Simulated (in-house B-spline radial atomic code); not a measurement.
**Te²⁴⁺: excited configurations**

How much energy does it take to promote electrons of Te²⁴⁺ to other shells? Each configuration is solved by itself and compared with the reference.

The numbers are computed with in-house B-spline radial atomic code version 1 (Dirac-Hartree-Fock, average of configuration, Fermi nucleus, basis-set limit), except any that are marked as measured or tabulated.

## Step 1: Starting point

```
element       : tellurium (Z = 52)
charge        : +24
electrons     : 28
configuration : [Ar] 3d10
Hamiltonian   : Dirac-Coulomb
nucleus       : Fermi, rms radius 4.742 fm
```

Outer shells as boxes (Hund's rule):

[Ar] 3d10
```
[Ar] core
3d [↑↓][↑↓][↑↓][↑↓][↑↓]
```

Settings, as recorded:

```ini
Z = 52
electrons = 28.0
configuration = [Ar] 3d10
hamiltonian = dirac
method = hf
spin_polarised = False
nucleus = fermi
rms_radius = 4.7423
mass_number = 130
atomic_mass = 129.906222745
speed_of_light = 137.035999084
```

The reference is known from an earlier run: -6526.570629 hartree in all. Up to eight levels, counted from the top:

| orbital | occupation | energy (eV) | <r> (bohr) |
| --- | --- | --- | --- |
| 2s1/2 | 2 | -5750.24 | 0.1190 |
| 2p1/2 | 2 | -5425.16 | 0.1007 |
| 2p3/2 | 4 | -5148.38 | 0.1062 |
| 3s1/2 | 2 | -1739.88 | 0.3157 |
| 3p1/2 | 2 | -1605.78 | 0.3057 |
| 3p3/2 | 4 | -1550.87 | 0.3160 |
| 3d3/2 | 4 | -1320.33 | 0.2855 |
| 3d5/2 | 6 | -1308.83 | 0.2888 |

## Step 2: [Ar] 3d9 5p1

Changes to the settings of step 1:

```diff
@@ -2,3 +2,3 @@
 electrons = 28.0
-configuration = [Ar] 3d10
+configuration = [Ar] 3d9 5p1
 hamiltonian = dirac
```

The program writes no log. Results of the run, from its result record (rounded, main fields):

```text
{
  "status": "converged",
  "scf [iteration, energy, orbital gradient]": [
    [1, -6431.47008208, 3.58],
    [2, -6491.05907852, 0.926],
    [3, -6493.84356117, 0.364],
    [4, -6494.28001661, 0.144],
    [5, -6494.35438586, 0.0295],
    [6, -6494.35841802, 0.000333],
    [7, -6494.35841839, 7.75e-06],
    [8, -6494.35841839, 3.2e-07]
  ],
  "energy [hartree]": {"total": -6494.35841839, "kinetic": 6880.80654468, "nuclear": -14907.4719953, "coulomb": 1676.95452199, "exact_exchange": -144.647489769},
  "breit [hartree]": {"gaunt": 5.485964, "retardation": -0.5553539, "frequency_dependence": -0.05227113},
  "qed [hartree]": {"self_energy": 3.823013, "uehling": -0.5142958, "wichmann_kroll": 0.01139029},
  "recoil [hartree]": 0.01891927,
  "total_with_corrections [hartree]": -6486.14105274,
  "orbitals [hartree, bohr; first row names the columns]": [
    ["name", "occ", "eps", "<r>"],
    ["1s1/2", 2.0, -1206.4562, 0.027803],
    ["2s1/2", 2.0, -213.58559, 0.11897],
    ["2p1/2", 2.0, -201.65263, 0.10063],
    ["2p3/2", 4.0, -191.47499, 0.10612],
    ["3s1/2", 2.0, -65.525226, 0.31362],
    ["3p1/2", 2.0, -60.606283, 0.30335],
    ["3p3/2", 4.0, -58.553509, 0.31337],
    ["3d3/2", 3.6, -50.300699, 0.28207],
    ["3d5/2", 5.4, -49.868383, 0.28526],
    ["5p1/2", 0.33333, -16.08597, 1.1358],
    ["5p3/2", 0.66667, -15.827646, 1.1549]
  ],
  "sum_r [bohr^k]": {"-1": 286.6859, "1": 7.1111, "2": 3.337224},
  "energy_minus_base [hartree]": 32.2122102,
  "energy_minus_base_with_corrections [hartree]": 32.1980297
}
```

It took 0.36 s on 1 thread, shared host.

energy_minus_base is the energy less that of the reference run.

## Step 3: Run with [Ar] 3d9 4p1

Changes to the settings of step 2:

```diff
@@ -2,3 +2,3 @@
 electrons = 28.0
-configuration = [Ar] 3d9 5p1
+configuration = [Ar] 3d9 4p1
 hamiltonian = dirac
```

Main fields:

```text
{
  "status": "converged",
  "scf [iteration, energy, orbital gradient]": [
    [1, -6442.95748679, 3.66],
    [2, -6501.7492697, 0.983],
    [3, -6504.73229443, 0.383],
    [4, -6505.19052556, 0.149],
    [5, -6505.26643932, 0.0321],
    [6, -6505.27086253, 0.000388],
    [7, -6505.27086305, 9.1e-06],
    [8, -6505.27086305, 3.46e-07]
  ],
  "energy [hartree]": {"total": -6505.27086305, "kinetic": 6892.08510992, "nuclear": -14946.1196268, "coulomb": 1693.68967551, "exact_exchange": -144.92602168},
  "breit [hartree]": {"gaunt": 5.497233, "retardation": -0.557255, "frequency_dependence": -0.0524517},
  "qed [hartree]": {"self_energy": 3.823145, "uehling": -0.5142667, "wichmann_kroll": 0.01138973},
  "recoil [hartree]": 0.01892971,
  "total_with_corrections [hartree]": -6497.04413876,
  "orbitals [hartree, bohr; first row names the columns]": [
    ["name", "occ", "eps", "<r>"],
    ["1s1/2", 2.0, -1205.7276, 0.027803],
    ["2s1/2", 2.0, -212.92778, 0.11899],
    ["2p1/2", 2.0, -200.98617, 0.10064],
    ["2p3/2", 4.0, -190.8119, 0.10613],
    ["3s1/2", 2.0, -64.962013, 0.31389],
    ["3p1/2", 2.0, -60.044385, 0.30364],
    ["3p3/2", 4.0, -57.995685, 0.31371],
    ["3d3/2", 3.6, -49.719777, 0.2825],
    ["3d5/2", 5.4, -49.288702, 0.2857],
    ["4p1/2", 0.33333, -27.212768, 0.66232],
    ["4p3/2", 0.66667, -26.639792, 0.6774]
  ],
  "sum_r [bohr^k]": {"-1": 287.4291, "1": 6.641469, "2": 2.371956},
  "energy_minus_base [hartree]": 21.2997655,
  "energy_minus_base_with_corrections [hartree]": 21.2949437
}
```

Run time: 0.44 s. Hardware: 1 thread, shared host.

## Step 4: Configuration [Ne] 3s2 3p5 3d10 6p1

Changes to the settings of step 3:

```diff
@@ -2,3 +2,3 @@
 electrons = 28.0
-configuration = [Ar] 3d9 4p1
+configuration = [Ne] 3s2 3p5 3d10 6p1
 hamiltonian = dirac
```

Main fields:

```text
{
  "status": "converged",
  "scf [iteration, energy, orbital gradient]": [
    [1, -6414.56449448, 3.8],
    [2, -6476.12624921, 0.97],
    [3, -6479.03537925, 0.38],
    [4, -6479.48998083, 0.148],
    [5, -6479.56721956, 0.0323],
    [6, -6479.57143584, 0.000549],
    [7, -6479.57143683, 9.49e-06],
    [8, -6479.57143683, 4.21e-07]
  ],
  "energy [hartree]": {"total": -6479.57143682, "kinetic": 6863.56088681, "nuclear": -14869.9770531, "coulomb": 1670.77241097, "exact_exchange": -143.927681466},
  "breit [hartree]": {"gaunt": 5.440271, "retardation": -0.5481278, "frequency_dependence": -0.05093253},
  "qed [hartree]": {"self_energy": 3.820222, "uehling": -0.5142672, "wichmann_kroll": 0.0113891},
  "recoil [hartree]": 0.01884833,
  "total_with_corrections [hartree]": -6471.39403398,
  "orbitals [hartree, bohr; first row names the columns]": [
    ["name", "occ", "eps", "<r>"],
    ["1s1/2", 2.0, -1207.0402, 0.027799],
    ["2s1/2", 2.0, -213.75934, 0.11895],
    ["2p1/2", 2.0, -201.85614, 0.10072],
    ["2p3/2", 4.0, -191.66623, 0.10623],
    ["3s1/2", 2.0, -65.574258, 0.31395],
    ["3p1/2", 1.6667, -60.876276, 0.30339],
    ["3p3/2", 3.3333, -58.832477, 0.31339],
    ["3d3/2", 4.0, -50.405088, 0.28249],
    ["3d5/2", 6.0, -49.975842, 0.28568],
    ["6p1/2", 0.33333, -10.650442, 1.7284],
    ["6p3/2", 0.66667, -10.511388, 1.7518]
  ],
  "sum_r [bohr^k]": {"-1": 285.9648, "1": 7.68604, "2": 5.248562},
  "energy_minus_base [hartree]": 46.9991917,
  "energy_minus_base_with_corrections [hartree]": 46.9450485
}
```

Run time: 0.43 s. Hardware: 1 thread, shared host.

## Step 5: Run with [Ne] 3s2 3p5 3d10 6g1

Changes to the settings of step 4:

```diff
@@ -2,3 +2,3 @@
 electrons = 28.0
-configuration = [Ne] 3s2 3p5 3d10 6p1
+configuration = [Ne] 3s2 3p5 3d10 6g1
 hamiltonian = dirac
```

Main fields:

```text
{
  "status": "converged",
  "scf [iteration, energy, orbital gradient]": [
    [1, -6412.50223854, 3.81],
    [2, -6474.3172044, 0.97],
    [3, -6477.20025755, 0.381],
    [4, -6477.6520696, 0.149],
    [5, -6477.72930327, 0.0322],
    [6, -6477.73344224, 0.000556],
    [7, -6477.73344324, 9.39e-06],
    [8, -6477.73344324, 4.36e-07]
  ],
  "energy [hartree]": {"total": -6477.73344324, "kinetic": 6861.5436996, "nuclear": -14865.198598, "coulomb": 1669.78065072, "exact_exchange": -143.85919553},
  "breit [hartree]": {"gaunt": 5.435295, "retardation": -0.5472522, "frequency_dependence": -0.05084953},
  "qed [hartree]": {"self_energy": 3.820144, "uehling": -0.5142785, "wichmann_kroll": 0.01138931},
  "recoil [hartree]": 0.01885462,
  "total_with_corrections [hartree]": -6469.56014023,
  "orbitals [hartree, bohr; first row names the columns]": [
    ["name", "occ", "eps", "<r>"],
    ["1s1/2", 2.0, -1207.1252, 0.027799],
    ["2s1/2", 2.0, -213.81202, 0.11894],
    ["2p1/2", 2.0, -201.91307, 0.10071],
    ["2p3/2", 4.0, -191.72154, 0.10622],
    ["3s1/2", 2.0, -65.589206, 0.31388],
    ["3p1/2", 1.6667, -60.891743, 0.30332],
    ["3p3/2", 3.3333, -58.846518, 0.31331],
    ["3d3/2", 4.0, -50.426446, 0.28237],
    ["3d5/2", 6.0, -49.996716, 0.28555],
    ["6g7/2", 0.44444, -8.7208046, 1.7454],
    ["6g9/2", 0.55556, -8.7184927, 1.746]
  ],
  "sum_r [bohr^k]": {"-1": 285.873, "1": 7.685992, "2": 5.278874},
  "energy_minus_base [hartree]": 48.8371853,
  "energy_minus_base_with_corrections [hartree]": 48.7789423
}
```

Wall time 0.68 s (1 thread, shared host).

Radial density 4πr²n(r) and radial functions P(r) = rR(r):

| r (bohr) | 4πr²n | 3p3/2 | 6g9/2 |
| --- | --- | --- | --- |
| 0.00245 | 8.233 | 0.0104 | 0.0000 |
| 0.00370 | 15.50 | 0.0226 | 0.0000 |
| 0.00559 | 27.34 | 0.0485 | 0.0000 |
| 0.00843 | 43.59 | 0.1008 | 0.0000 |
| 0.0127 | 60.13 | 0.2014 | 0.0000 |
| 0.0192 | 67.97 | 0.3819 | 0.0000 |
| 0.0290 | 62.09 | 0.6600 | 0.0000 |
| 0.0437 | 58.72 | 0.9835 | 0.0000 |
| 0.0660 | 76.25 | 1.1371 | 0.0003 |
| 0.0996 | 82.47 | 0.7194 | 0.0018 |
| 0.150 | 60.34 | -0.4626 | 0.0093 |
| 0.227 | 63.81 | -1.7353 | 0.0428 |
| 0.343 | 48.09 | -1.8203 | 0.1618 |
| 0.517 | 9.897 | -0.8344 | 0.4489 |
| 0.780 | 0.7708 | -0.1361 | 0.6888 |
| 1.18 | 0.001268 | -0.0049 | 0.0251 |
| 1.78 | 0.8402 | 0.0000 | -0.9165 |
| 2.68 | 0.1716 | 0.0000 | -0.4144 |
| 4.05 | 0.0004146 | 0.0000 | -0.0204 |
| 6.11 | 2.691e-09 | 0.0000 | -0.0001 |

Clear maxima of the radial density (full grid of the record): 0.019, 0.081, 0.23, 1.8 bohr.

X-ray form factor of the spherical density:

| sinθ/λ (1/Å) | f (electrons) |
| --- | --- |
| 0 | 28.000 |
| 0.1 | 27.636 |
| 0.2 | 26.788 |
| 0.3 | 25.854 |
| 0.4 | 24.947 |
| 0.6 | 22.730 |
| 0.8 | 19.957 |
| 1 | 17.154 |
| 1.4 | 12.247 |
| 1.8 | 8.861 |
| 2.5 | 5.997 |
| 4 | 3.709 |
| 6 | 1.947 |

## Step 6: Configuration [Ne] 3s2 3p5 3d10 7s1

Changes to the settings of step 5:

```diff
@@ -2,3 +2,3 @@
 electrons = 28.0
-configuration = [Ne] 3s2 3p5 3d10 6g1
+configuration = [Ne] 3s2 3p5 3d10 7s1
 hamiltonian = dirac
```

Main fields:

```text
{
  "status": "converged",
  "scf [iteration, energy, orbital gradient]": [
    [1, -6411.74342109, 3.8],
    [2, -6473.43913144, 0.97],
    [3, -6476.33739508, 0.381],
    [4, -6476.79075794, 0.148],
    [5, -6476.86799551, 0.0323],
    [6, -6476.8721761, 0.000547],
    [7, -6476.87217706, 7.8e-06],
    [8, -6476.87217706, 3.73e-07]
  ],
  "energy [hartree]": {"total": -6476.87217707, "kinetic": 6860.93644597, "nuclear": -14859.516929, "coulomb": 1665.60791962, "exact_exchange": -143.899613664},
  "breit [hartree]": {"gaunt": 5.437454, "retardation": -0.5474985, "frequency_dependence": -0.05083086},
  "qed [hartree]": {"self_energy": 3.821838, "uehling": -0.5144885, "wichmann_kroll": 0.0113939},
  "recoil [hartree]": 0.01884972,
  "total_with_corrections [hartree]": -6468.69545949,
  "orbitals [hartree, bohr; first row names the columns]": [
    ["name", "occ", "eps", "<r>"],
    ["1s1/2", 2.0, -1207.255, 0.027799],
    ["2s1/2", 2.0, -213.96081, 0.11894],
    ["2p1/2", 2.0, -202.05657, 0.10072],
    ["2p3/2", 4.0, -191.86586, 0.10623],
    ["3s1/2", 2.0, -65.758541, 0.31389],
    ["3p1/2", 1.6667, -61.056968, 0.30336],
    ["3p3/2", 3.3333, -59.012424, 0.31335],
    ["3d3/2", 4.0, -50.588751, 0.28242],
    ["3d5/2", 6.0, -50.159269, 0.28561],
    ["7s1/2", 1.0, -7.8583138, 2.3908]
  ],
  "sum_r [bohr^k]": {"-1": 285.7637, "1": 8.331821, "2": 8.215332},
  "energy_minus_base [hartree]": 49.6984515,
  "energy_minus_base_with_corrections [hartree]": 49.643623
}
```

It took 0.66 s on 1 thread, shared host.

## Step 7: All configurations in order

| net move | configuration | energy above the reference (eV) | with Breit, QED, recoil (eV) | largest <r> (bohr) |
| --- | --- | --- | --- | --- |
| 3d → 4p | [Ar] 3d9 4p1 | 579.60 | 579.46 | 0.677 |
| 3d → 5p | [Ar] 3d9 5p1 | 876.54 | 876.15 | 1.15 |
| 3p → 6p | [Ne] 3s2 3p5 3d10 6p1 | 1278.91 | 1277.44 | 1.75 |
| 3p → 6g | [Ne] 3s2 3p5 3d10 6g1 | 1328.93 | 1327.34 | 1.75 |
| 3p → 7s | [Ne] 3s2 3p5 3d10 7s1 | 1352.36 | 1350.87 | 2.39 |

Quantum defects of the promoted electron, δ = n − ζ/√(−2ε) with ζ = 25 and ε its orbital energy in hartree:

| promotion | δ |
| --- | --- |
| 3d → 4p | 0.587 |
| 3d → 5p | 0.569 |
| 3p → 6p | 0.559 |
| 3p → 6g | 0.013 |
| 3p → 7s | 0.694 |

**Reading.** At the bottom stands 3d → 4p (579.60 eV), at the top 3p → 7s (1352.36 eV). Koopmans' estimate of the ionisation threshold is 1308.83 eV; 1 configuration exceeds it by over 2 % and could autoionise. Two partly filled shells share a symmetry and can mix in the average, which may lower the energy, for: 3p → 6p. These are averages over configurations, without correlation, not spectroscopic levels.
